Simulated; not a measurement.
# Cd2S: a trial structure relaxed, part 2 of 3

Aim: relax Cd2S from this start, anti-rutile type (P4_2/mnm, No. 136), and see where it ends.

DFT r2SCAN, scalar-relativistic, plane waves, PAW. Earlier steps stand in the parts before.

## (3) Relaxing cell and atoms

input.yaml reads:

```yaml
crystal:
  lattice:
    - [6.3260994727, 0.0, 0.0]
    - [0.0, 6.3260994727, 0.0]
    - [0.0, 0.0, 4.0746470047]
  atoms:
    - { symbol: Cd, position: [0.306, 0.306, 0.0] }
    - { symbol: Cd, position: [0.194, 0.806, 0.5] }
    - { symbol: Cd, position: [0.694, 0.694, 0.0] }
    - { symbol: Cd, position: [0.806, 0.194, 0.5] }
    - { symbol: S, position: [0.0, 0.0, 0.0] }
    - { symbol: S, position: [0.5, 0.5, 0.5] }
basis:
  ecutwfc: 500
kpoints:
  mp_grid: { grid: [6, 6, 10] }
hamiltonian:
  xc: r2scan
scf:
  occupations: { method: gaussian, width: 0.1 }
output:
  forces: true
  stress: true
  eigenvalues: true
relax:
  adjacent_minimum: "off"
  f_tol: 0.01
  max_steps: 80
  cell: { stress_tol: 0.05 }
```

The run is started by

```
dft run input.yaml --threads 1 --pin off --max-ram 2560MiB --backend cpu --events-out ev --progress --plain --runs-dir out
```

The program printed:

```text
Warning: RAYON_NUM_THREADS=1 ignored (pool sized by the plan → 1); use --threads N
Engine: dft, aarch64-unknown-linux-gnu
Pseudopotentials: kind: paw
Pseudopotential: Cd, paw, valence charge 20, recommended cutoff 500 eV (meta_gga), Cd.paw
Pseudopotential: S, paw, valence charge 6, recommended cutoff 500 eV (meta_gga), S.paw
Functional definition: r2SCAN
  parameter k0 = 0.174
  parameter k1 = 0.065
  parameter a1 = 4.9479
  exchange = r2scan_x(k0 = k0, k1 = k1, a1 = a1)
  correlation = r2scan_c
Crystal: 6 atoms, lattice volume = 163.065 Å³
Basis set: ecut = 500 eV, 4147 PW (Γ), exchange–correlation on 192×192×120 points (64 copies of the dense FFT grid, shifted against one another)
Bands: 56, of which v1, the nominal top of the filled ones, is band 46 counted from 1 (45 counted from 0)
Symmetry: 16 space group operations
Space group: P42/mnm (ITA 136), of the structure as read, at distance tolerance 5.5e-5 Å
k-points: 60 of 360
Non-local potential: Cd, projectors of the file, l = 0: 3, l = 1: 2, l = 2: 2, l = 3: 1
Non-local potential: S, projectors of the file, l = 0: 2, l = 1: 2, l = 2: 2
PAW form: soft (Blöchl's): semilocal exchange-correlation on the pseudo side does not see the compensation charge
PAW frozen core: Cd, regenerated for the run's functional (the file was generated under x = pbe(κ = 0.804, μ = 0.2195149727645171), c = pbe(β = 0.06672455060314922))
PAW frozen core: S, regenerated for the run's functional (the file was generated under x = pbe(κ = 0.804, μ = 0.2195149727645171), c = pbe(β = 0.06672455060314922))
PAW one-centre angular grid: Cd, 590 points (default); XC on 160 Gauss nodes
PAW one-centre angular grid: S, 302 points (default); XC on 160 Gauss nodes
Initial density: superposition of atomic densities (neutral atoms: chi_scale 0, normalization atom), corrected by the library's trained network
Initial wavefunctions: pseudopotential atomic-orbital guess
Functional: x = r2scan, c = r2scan; τ floored in thin density (d = 2e-4 eV/Å³)
SCF iter   1: F=—  HF=-34883.956431 eV  |F-HF|=—  |Δ(HF+E_count)|=         —  Δρ=5.07e-3  dr2=3.10e-2  dr2_τ=2.49e-2  ethr=1.77e-3  ⟨swp⟩=7.1  Hψ=12495  notcnv=0  defer=19
preconditioner: auto → LDOS  [metal: Δε(μ)=0.012 eV  Ē_g=11.693 eV  σ=0.100 eV  W_gap=0.07  n_scr=38 (ndim 8)  ℏωp=22.5 eV  f_vac=0.045  D(μ)=2.52/eV (n_scr^D=10)  β→1.0]
SCF iter   2: F=—  HF=-34883.980598 eV  |F-HF|=—  |Δ(HF+E_count)|=   2.42e-2  Δρ=2.08e-3  dr2=7.38e-3  dr2_τ=3.48e-4  ethr=3.37e-5  ⟨swp⟩=2.1  Hψ=6095  notcnv=0  defer=203
SCF iter   3: F=—  HF=-34883.979260 eV  |F-HF|=—  |Δ(HF+E_count)|=   1.34e-3  Δρ=1.28e-3  dr2=1.87e-3  dr2_τ=9.09e-5  ethr=8.02e-6  ⟨swp⟩=2.0  Hψ=5684  notcnv=0  defer=203
SCF iter   4: F=—  HF=-34883.978646 eV  |F-HF|=—  |Δ(HF+E_count)|=   6.14e-4  Δρ=2.17e-4  dr2=6.56e-5  dr2_τ=1.27e-5  ethr=2.03e-6  ⟨swp⟩=2.6  Hψ=6099  notcnv=0  defer=203
SCF iter   5: F=—  HF=-34883.978748 eV  |F-HF|=—  |Δ(HF+E_count)|=   1.02e-4  Δρ=7.63e-5  dr2=7.17e-6  dr2_τ=4.45e-7  ethr=7.13e-8  ⟨swp⟩=2.0  Hψ=4889  notcnv=0  defer=203
SCF iter   6: F=—  HF=-34883.978747 eV  |F-HF|=—  |Δ(HF+E_count)|=   5.39e-7  Δρ=1.48e-5  dr2=3.77e-7  dr2_τ=3.44e-8  ethr=7.80e-9  ⟨swp⟩=2.0  Hψ=4846  notcnv=0  defer=203
SCF iter   7: F=-34883.978748 eV  HF=-34883.978747 eV  |F-HF|=2.29e-8  |Δ(HF+E_count)|=   2.17e-7  Δρ=3.28e-6  dr2=3.70e-8  dr2_τ=7.52e-10  ethr=1.09e-10  ⟨swp⟩=9.1  Hψ=14644  notcnv=0
SCF 1 converged in 7 iterations: F = -34883.978748 eV  dr2 = 3.70e-8
relax step   1: F+E_penalty+E_count = -34883.97874752 eV  Δ(F+E_penalty+E_count) = +0.000e0 eV  max|allowed force component| = 2.846e-1 eV/Å  Δτ_max = 0.0000 Å  P = +0.695 GPa  Ω = 163.065 Å³  (7 SCF iters, dr2 threshold 1.00e-7 eV, accepted)
Crystal: 6 atoms, lattice volume = 164.516 Å³
Basis set: ecut = 500 eV, 4195 PW (Γ), exchange–correlation on 192×192×120 points (64 copies of the dense FFT grid, shifted against one another)
Initial density: handed on by an earlier stage of this run
Initial wavefunctions: those handed on with the density
iter 1 solved again at ethr=8.53e-5 eV; its pass at ethr=3.10e-3 eV (dr2=7.85e-2 eV) is discarded
SCF iter   1: F=—  HF=-34882.110586 eV  |F-HF|=—  |Δ(HF+E_count)|=         —  Δρ=8.58e-3  dr2=7.89e-2  dr2_τ=5.27e0  ethr=8.53e-5  ⟨swp⟩=1.1  Hψ=16791  notcnv=0
preconditioner: auto → LDOS  [metal: Δε(μ)=0.057 eV  Ē_g=11.580 eV  σ=0.100 eV  W_gap=0.31  n_scr=38 (ndim 8)  ℏωp=22.4 eV  f_vac=0.050  D(μ)=1.67/eV (n_scr^D=4)  β→1.0]
SCF iter   2: F=—  HF=-34884.090225 eV  |F-HF|=—  |Δ(HF+E_count)|=    1.98e0  Δρ=7.84e-3  dr2=1.44e-1  dr2_τ=4.30e-3  ethr=8.53e-5  ⟨swp⟩=3.0  Hψ=7970  notcnv=0
SCF iter   3: F=—  HF=-34884.053810 eV  |F-HF|=—  |Δ(HF+E_count)|=   3.64e-2  Δρ=3.65e-3  dr2=2.88e-2  dr2_τ=3.19e-4  ethr=8.53e-5  ⟨swp⟩=2.0  Hψ=4873  notcnv=0
SCF iter   4: F=—  HF=-34884.051032 eV  |F-HF|=—  |Δ(HF+E_count)|=   2.78e-3  Δρ=1.18e-3  dr2=2.83e-3  dr2_τ=9.90e-5  ethr=3.13e-5  ⟨swp⟩=2.5  Hψ=5069  notcnv=0
SCF iter   5: F=—  HF=-34884.051116 eV  |F-HF|=—  |Δ(HF+E_count)|=   8.39e-5  Δρ=3.55e-4  dr2=1.34e-4  dr2_τ=5.44e-6  ethr=3.08e-6  ⟨swp⟩=2.0  Hψ=5138  notcnv=0
SCF iter   6: F=—  HF=-34884.051195 eV  |F-HF|=—  |Δ(HF+E_count)|=   7.86e-5  Δρ=1.11e-4  dr2=2.62e-5  dr2_τ=1.30e-6  ethr=1.45e-7  ⟨swp⟩=2.0  Hψ=5872  notcnv=0
SCF iter   7: F=—  HF=-34884.051190 eV  |F-HF|=—  |Δ(HF+E_count)|=   5.20e-6  Δρ=2.30e-5  dr2=1.09e-6  dr2_τ=2.83e-8  ethr=2.85e-8  ⟨swp⟩=2.0  Hψ=4964  notcnv=0
SCF iter   8: F=-34884.051190 eV  HF=-34884.051190 eV  |F-HF|=2.48e-8  |Δ(HF+E_count)|=   4.79e-7  Δρ=9.68e-6  dr2=1.74e-7  dr2_τ=3.58e-9  ethr=6.52e-10  ⟨swp⟩=6.8  Hψ=13515  notcnv=0
SCF 2 converged in 8 iterations: F = -34884.051190 eV  dr2 = 1.74e-7
relax step   2: F+E_penalty+E_count = -34884.05119010 eV  Δ(F+E_penalty+E_count) = -7.244e-2 eV  max|allowed force component| = 8.018e-3 eV/Å  Δτ_max = 0.0971 Å  P = -0.203 GPa  Ω = 164.516 Å³  energy of the carried Pulay correction = -5.076e-4 eV  (8 SCF iters, dr2 threshold 6.00e-7 eV, accepted)
Crystal: 6 atoms, lattice volume = 163.633 Å³
iter 1 solved again at ethr=4.15e-7 eV; its pass at ethr=3.10e-3 eV (dr2=3.82e-4 eV) is discarded
SCF iter   1: F=—  HF=-34884.043505 eV  |F-HF|=—  |Δ(HF+E_count)|=         —  Δρ=4.79e-4  dr2=3.87e-4  dr2_τ=9.73e-3  ethr=4.15e-7  ⟨swp⟩=2.9  Hψ=14444  notcnv=0
preconditioner: auto → LDOS  [metal: Δε(μ)=0.011 eV  Ē_g=11.603 eV  σ=0.100 eV  W_gap=0.06  n_scr=38 (ndim 8)  ℏωp=22.5 eV  f_vac=0.040  D(μ)=2.15/eV (n_scr^D=8)  β→1.0]
SCF iter   2: F=—  HF=-34884.052589 eV  |F-HF|=—  |Δ(HF+E_count)|=   9.08e-3  Δρ=5.52e-4  dr2=5.47e-4  dr2_τ=1.79e-5  ethr=4.15e-7  ⟨swp⟩=2.7  Hψ=6259  notcnv=0
SCF iter   3: F=—  HF=-34884.052473 eV  |F-HF|=—  |Δ(HF+E_count)|=   1.16e-4  Δρ=2.40e-4  dr2=1.14e-4  dr2_τ=2.20e-6  ethr=4.15e-7  ⟨swp⟩=2.0  Hψ=4771  notcnv=0
SCF iter   4: F=—  HF=-34884.052569 eV  |F-HF|=—  |Δ(HF+E_count)|=   9.63e-5  Δρ=1.13e-4  dr2=2.11e-5  dr2_τ=3.19e-7  ethr=1.24e-7  ⟨swp⟩=2.4  Hψ=4452  notcnv=0
SCF iter   5: F=—  HF=-34884.052576 eV  |F-HF|=—  |Δ(HF+E_count)|=   6.78e-6  Δρ=6.12e-5  dr2=4.78e-6  dr2_τ=1.00e-7  ethr=2.30e-8  ⟨swp⟩=2.0  Hψ=6126  notcnv=0
SCF iter   6: F=—  HF=-34884.052575 eV  |F-HF|=—  |Δ(HF+E_count)|=   7.28e-7  Δρ=2.54e-5  dr2=1.49e-6  dr2_τ=2.68e-8  ethr=5.20e-9  ⟨swp⟩=2.0  Hψ=4600  notcnv=0
SCF iter   7: F=-34884.052575 eV  HF=-34884.052575 eV  |F-HF|=8.41e-8  |Δ(HF+E_count)|=   1.74e-7  Δρ=1.04e-5  dr2=2.18e-7  dr2_τ=3.73e-9  ethr=3.23e-10  ⟨swp⟩=2.4  Hψ=11568  notcnv=0
SCF 3 converged in 7 iterations: F = -34884.052575 eV  dr2 = 2.18e-7
relax step   3: F+E_penalty+E_count = -34884.05257509 eV  Δ(F+E_penalty+E_count) = -1.385e-3 eV  max|allowed force component| = 6.140e-3 eV/Å  Δτ_max = 0.0031 Å  P = -0.032 GPa  Ω = 163.633 Å³  energy of the carried Pulay correction = -1.992e-4 eV  (7 SCF iters, dr2 threshold 2.97e-7 eV, accepted)
Crystal: 6 atoms, lattice volume = 163.335 Å³
iter 1 solved again at ethr=1.46e-7 eV; its pass at ethr=3.10e-3 eV (dr2=1.34e-4 eV) is discarded
SCF iter   1: F=—  HF=-34884.048951 eV  |F-HF|=—  |Δ(HF+E_count)|=         —  Δρ=3.00e-4  dr2=1.21e-4  dr2_τ=4.13e-3  ethr=1.46e-7  ⟨swp⟩=3.0  Hψ=14604  notcnv=0
preconditioner: auto → LDOS  [metal: Δε(μ)=0.042 eV  Ē_g=11.614 eV  σ=0.100 eV  W_gap=0.22  n_scr=38 (ndim 8)  ℏωp=22.5 eV  f_vac=0.037  D(μ)=2.12/eV (n_scr^D=8)  β→1.0]
SCF iter   2: F=—  HF=-34884.052905 eV  |F-HF|=—  |Δ(HF+E_count)|=   3.95e-3  Δρ=2.65e-4  dr2=1.39e-4  dr2_τ=4.59e-6  ethr=1.32e-7  ⟨swp⟩=2.8  Hψ=6328  notcnv=0
SCF iter   3: F=—  HF=-34884.052881 eV  |F-HF|=—  |Δ(HF+E_count)|=   2.43e-5  Δρ=9.39e-5  dr2=1.66e-5  dr2_τ=4.50e-7  ethr=1.32e-7  ⟨swp⟩=2.0  Hψ=4810  notcnv=0
SCF iter   4: F=—  HF=-34884.052969 eV  |F-HF|=—  |Δ(HF+E_count)|=   8.83e-5  Δρ=4.81e-5  dr2=4.00e-6  dr2_τ=9.98e-8  ethr=1.81e-8  ⟨swp⟩=2.8  Hψ=5195  notcnv=0
SCF iter   5: F=—  HF=-34884.052970 eV  |F-HF|=—  |Δ(HF+E_count)|=   1.26e-6  Δρ=2.79e-5  dr2=9.06e-7  dr2_τ=2.19e-8  ethr=4.35e-9  ⟨swp⟩=2.0  Hψ=6125  notcnv=0
SCF iter   6: F=—  HF=-34884.052970 eV  |F-HF|=—  |Δ(HF+E_count)|=   1.20e-7  Δρ=8.69e-6  dr2=1.66e-7  dr2_τ=5.60e-9  ethr=9.84e-10  ⟨swp⟩=2.4  Hψ=5950  notcnv=0
SCF iter   7: F=-34884.052970 eV  HF=-34884.052970 eV  |F-HF|=2.18e-10  |Δ(HF+E_count)|=  7.28e-10  Δρ=1.69e-6  dr2=6.07e-9  dr2_τ=1.76e-10  ethr=4.70e-11  ⟨swp⟩=2.8  Hψ=11940  notcnv=0
SCF 4 converged in 7 iterations: F = -34884.052970 eV  dr2 = 6.07e-9
relax step   4: F+E_penalty+E_count = -34884.05296997 eV  Δ(F+E_penalty+E_count) = -3.949e-4 eV  max|allowed force component| = 2.293e-5 eV/Å  Δτ_max = 0.0017 Å  P = +0.018 GPa  Ω = 163.335 Å³  energy of the carried Pulay correction = -9.459e-5 eV  (7 SCF iters, dr2 threshold 4.33e-8 eV, accepted)
Initial wavefunctions: pseudopotential atomic-orbital guess (no wavefunctions were taken with the density)
iter 1 solved again at ethr=6.50e-8 eV; its pass at ethr=3.10e-3 eV (dr2=5.98e-5 eV) is discarded
SCF iter   1: F=—  HF=-34884.053042 eV  |F-HF|=—  |Δ(HF+E_count)|=         —  Δρ=2.44e-5  dr2=1.12e-7  dr2_τ=3.07e-6  ethr=6.50e-8  ⟨swp⟩=3.5  Hψ=21139  notcnv=0
preconditioner: auto → LDOS  [metal: Δε(μ)=0.047 eV  Ē_g=11.615 eV  σ=0.100 eV  W_gap=0.25  n_scr=38 (ndim 8)  ℏωp=22.5 eV  f_vac=0.036  D(μ)=2.12/eV (n_scr^D=8)  β→1.0]
SCF iter   2: F=—  HF=-34884.053137 eV  |F-HF|=—  |Δ(HF+E_count)|=   9.47e-5  Δρ=1.88e-6  dr2=3.36e-9  dr2_τ=3.80e-10  ethr=1.22e-10  ⟨swp⟩=2.0  Hψ=6139  notcnv=0
SCF iter   3: F=—  HF=-34884.053137 eV  |F-HF|=—  |Δ(HF+E_count)|=   1.72e-9  Δρ=1.40e-6  dr2=2.60e-9  dr2_τ=1.44e-10  ethr=3.66e-12  ⟨swp⟩=2.0  Hψ=6126  notcnv=0
SCF iter   4: F=—  HF=-34884.053137 eV  |F-HF|=—  |Δ(HF+E_count)|=  5.24e-10  Δρ=2.71e-7  dr2=1.45e-10  dr2_τ=5.93e-12  ethr=2.83e-12  ⟨swp⟩=2.2  Hψ=5228  notcnv=0
SCF iter   5: F=-34884.053137 eV  HF=-34884.053137 eV  |F-HF|=2.18e-11  |Δ(HF+E_count)|=  5.09e-11  Δρ=1.28e-7  dr2=2.73e-11  dr2_τ=1.30e-12  ethr=1.00e-12  ⟨swp⟩=5.0  Hψ=11850  notcnv=0
SCF 5 converged in 5 iterations: F = -34884.053137 eV  dr2 = 2.73e-11
relax step   5: F+E_penalty+E_count = -34884.05313668 eV  Δ(F+E_penalty+E_count) = -1.667e-4 eV  max|allowed force component| = 6.308e-6 eV/Å  Δτ_max = 0.0000 Å  P = +0.020 GPa  Ω = 163.335 Å³  stress off target by 3.06e-2 GPa  SCF on the basis re-selected at this cell (its energy is not comparable with the rows above)  (5 SCF iters)
basis re-selected at this cell: Δ(F+E_penalty+E_count) = -1.667e-4 eV, ΔP = +0.001 GPa vs the last step (what re-selecting the basis moved, of the pressure what is left beyond the Pulay correction that the steps carried, after the strain that the cell walked since its last selection, with what the two solves' SCF thresholds leave and, on support functions, any second-order correction that the steps lacked; it is no measure of the basis error at this ecutwfc). This SCF's stress stands 3.06e-2 GPa from its target on what of the cell is left free (relax.cell.stress_tol is 5.00e-2 GPa) and its largest allowed force component is 6.31e-6 eV/Å (relax.f_tol is 1.00e-2 eV/Å): within both
SCF converged after 5 iterations
Free energy (F): -34884.053137 eV
Harris-Foulkes:  -34884.053137 eV  (|F-HF|=2.18e-11)
Internal energy: -34884.042527 eV  (E = F + TS)
E sigma→0 (E₀):  -34884.047832 eV
Entropy (-TS):   -0.010610 eV (-1.768 meV/atom)
Fermi energy:    8.906549 eV
--- Per-component energies (eV) ---
  E_band       = -2115.694702
  E_kinetic    = 2232.475096
  E_local      = -15145.963915  (includes V_loc(G=0)·N_el)
  E_nonlocal   = 193.837722
  E_hartree    = 6974.893118
  E_xc         = -853.299193
  E_vxc        = -1168.736403  (∫ρ·V_xc dr)
  E_paw        = -17643.117018  (= ΣΔE_a)
  E_vpaw       = -2255.905781  (= ΣTr[D̂ρ^β])
  E_aug_tail   = 0.000025  (compensation charges beyond the density's cutoff)
  E_vtau       = 78.811599  (kinetic-family band-sum trace: ∫τ·v_τ [+ j·A + Jᵃ·Aᵃ] dr)
  E_ewald      = -10640.389745
  E_core_change = -2.478616  (= ΣΔE_core)
  E_smearing   = -0.010610  (= −TS)
  E_closure    = -0.000000  (closes the sum)
  Σ components = -34884.053137   (vs F -34884.053137, Δ=0.00e0)
--- Forces (eV/Å), atoms counted from 1 ---
  atom   1  Cd    -0.00000631    -0.00000631     0.00000000
  atom   2  Cd     0.00000631    -0.00000631    -0.00000000
  atom   3  Cd     0.00000631     0.00000631    -0.00000000
  atom   4  Cd    -0.00000631     0.00000631     0.00000000
  atom   5  S     -0.00000000     0.00000000     0.00000000
  atom   6  S      0.00000000     0.00000000    -0.00000000
  max |Σ_I F_I| component: 1.39e-17 eV/Å
--- Stress (GPa, compression-positive) ---
        0.030617       0.000000      -0.000000
        0.000000       0.030617      -0.000000
       -0.000000      -0.000000      -0.002609
  P = ⅓ Tr σ = 0.0195 GPa (0.195 kbar)
--- Band table (eV; the first three rows and the last of 60) ---
  k-point 0: bands = ["-97.1406", "-97.1406", "-97.1406", "-97.1405", "-57.3136", "-57.3129", "-57.3129", "-57.3122", "-57.2874", "-57.2869", "-57.2869", "-57.2864", "-57.2744", "-57.2728", "-57.2728", "-57.2728", "-5.9999", "-5.6050", "-0.9904", "-0.7913", "-0.7913", "-0.7054", "-0.7054", "-0.6055", "-0.6049", "-0.6049", "-0.5934", "-0.5822", "-0.5532", "-0.5467", "-0.5177", "-0.5028", "-0.5028", "-0.4131", "-0.3865", "-0.3865", "-0.3635", "-0.3562", "3.1710", "3.1710", "4.7276", "4.7276", "5.2304", "5.5377", "6.3459", "7.6645", "8.4058", "11.3412", "11.4854", "11.4854", "12.4309", "13.4318", "13.4318", "13.9212", "13.9212", "15.3623"]
  k-point 1: bands = ["-97.1406", "-97.1406", "-97.1406", "-97.1405", "-57.3136", "-57.3129", "-57.3129", "-57.3122", "-57.2874", "-57.2869", "-57.2869", "-57.2865", "-57.2744", "-57.2728", "-57.2728", "-57.2728", "-5.9729", "-5.5977", "-0.9809", "-0.7791", "-0.7791", "-0.7017", "-0.7017", "-0.6149", "-0.6100", "-0.6100", "-0.5986", "-0.5782", "-0.5780", "-0.5374", "-0.4987", "-0.4987", "-0.4300", "-0.4078", "-0.3969", "-0.3969", "-0.3887", "-0.3502", "3.2281", "3.2281", "4.7690", "4.7690", "4.8638", "5.1705", "6.5878", "7.7850", "8.6453", "11.3115", "11.3115", "11.6803", "12.6554", "12.6554", "12.7728", "14.5188", "14.5428", "14.5428"]
  k-point 2: bands = ["-97.1406", "-97.1406", "-97.1406", "-97.1406", "-57.3135", "-57.3129", "-57.3129", "-57.3123", "-57.2875", "-57.2870", "-57.2870", "-57.2867", "-57.2743", "-57.2729", "-57.2728", "-57.2728", "-5.8990", "-5.5806", "-0.9495", "-0.7609", "-0.7609", "-0.6867", "-0.6867", "-0.6228", "-0.6184", "-0.6184", "-0.6143", "-0.5870", "-0.5520", "-0.4991", "-0.4891", "-0.4891", "-0.4341", "-0.4184", "-0.4184", "-0.3859", "-0.3578", "-0.2986", "3.3983", "3.3983", "4.1152", "4.4875", "4.8654", "4.8654", "7.0121", "8.1410", "9.0862", "10.6873", "10.6873", "11.9561", "11.9561", "12.3777", "13.5455", "13.6192", "14.3539", "15.0832"]
  k-point 59: bands = ["-97.1406", "-97.1406", "-97.1406", "-97.1406", "-57.3129", "-57.3129", "-57.3128", "-57.3128", "-57.2874", "-57.2874", "-57.2873", "-57.2873", "-57.2735", "-57.2735", "-57.2728", "-57.2728", "-5.6160", "-5.6160", "-0.8495", "-0.8495", "-0.7256", "-0.7256", "-0.6604", "-0.6604", "-0.6121", "-0.6121", "-0.5906", "-0.5906", "-0.4345", "-0.4345", "-0.4065", "-0.4065", "-0.3945", "-0.3945", "-0.3436", "-0.3436", "-0.2497", "-0.2497", "3.0106", "3.0106", "4.0323", "4.0323", "4.4687", "4.4687", "8.6632", "8.6632", "9.9638", "9.9638", "10.0293", "10.0293", "11.4883", "11.4883", "13.7730", "13.7730", "15.7003", "15.7003"]
--- Relaxed structure (4 steps of the walk, 4 accepted, 1 SCFs on fresh bases) ---
  F+E_penalty+E_count = -34884.05313668 eV   max|allowed force component| = 6.308e-6 eV/Å   (the final SCF, on the basis selected at the relaxed cell)
  cell:  # Å, volume = 163.3348 Å³
    - [6.382969848116053, -1.8119485585995953e-33, 0.0]
    - [-1.7840724269288323e-33, 6.382969848116053, 0.0]
    - [0.0, 0.0, 4.008973224478267]
  atoms:
    - { symbol: Cd, position: [0.2946009793825398, 0.2946009793825398, 0.0] }
    - { symbol: Cd, position: [0.20539902061746013, 0.7946009793825398, 0.5] }
    - { symbol: Cd, position: [0.70539902061746, 0.70539902061746, 0.0] }
    - { symbol: Cd, position: [0.7946009793825398, 0.20539902061746013, 0.5] }
    - { symbol: S, position: [1.713855713404967e-20, 3.827611093271061e-19, 0.0] }
    - { symbol: S, position: [0.49999999999999994, 0.49999999999999994, 0.5] }
```

It took 4.2 min on 1 thread of Arm Neoverse V2, shared host; peak memory 0.96 GiB.

Relaxation path:

```
step  energy from step 1 (eV/cell)  largest force component (eV/Å)  pressure (GPa)  volume (Å³)
   1                        0.0000                          0.2846            0.69       163.07
   2                       -0.0724                          0.0080           -0.20       164.52
   3                       -0.0738                          0.0061           -0.03       163.63
   4                       -0.0742                          0.0000            0.02       163.33
   5                       -0.0744                          0.0000            0.02       163.33
```

Step 1 is the start. Step 5 repeats the geometry before it on a plane-wave basis chosen anew for that cell, so its energy need not be comparable with the rows above.

|  | before | after | change |
| --- | --- | --- | --- |
| a (Å) | 6.326 | 6.383 | +0.9 % |
| b (Å) | 6.326 | 6.383 | +0.9 % |
| c (Å) | 4.075 | 4.009 | -1.6 % |
| volume (Å³/atom) | 27.18 | 27.22 | +0.2 % |
| shortest distance (Å) | 2.676 | 2.659 | -0.6 % |
| space group (0.01 Å) | P4_2/mnm | P4_2/mnm | same |

The run keeps the 16 symmetry operations of the start, so it could not have lowered the symmetry.

(Continued in part 3 of 3.)
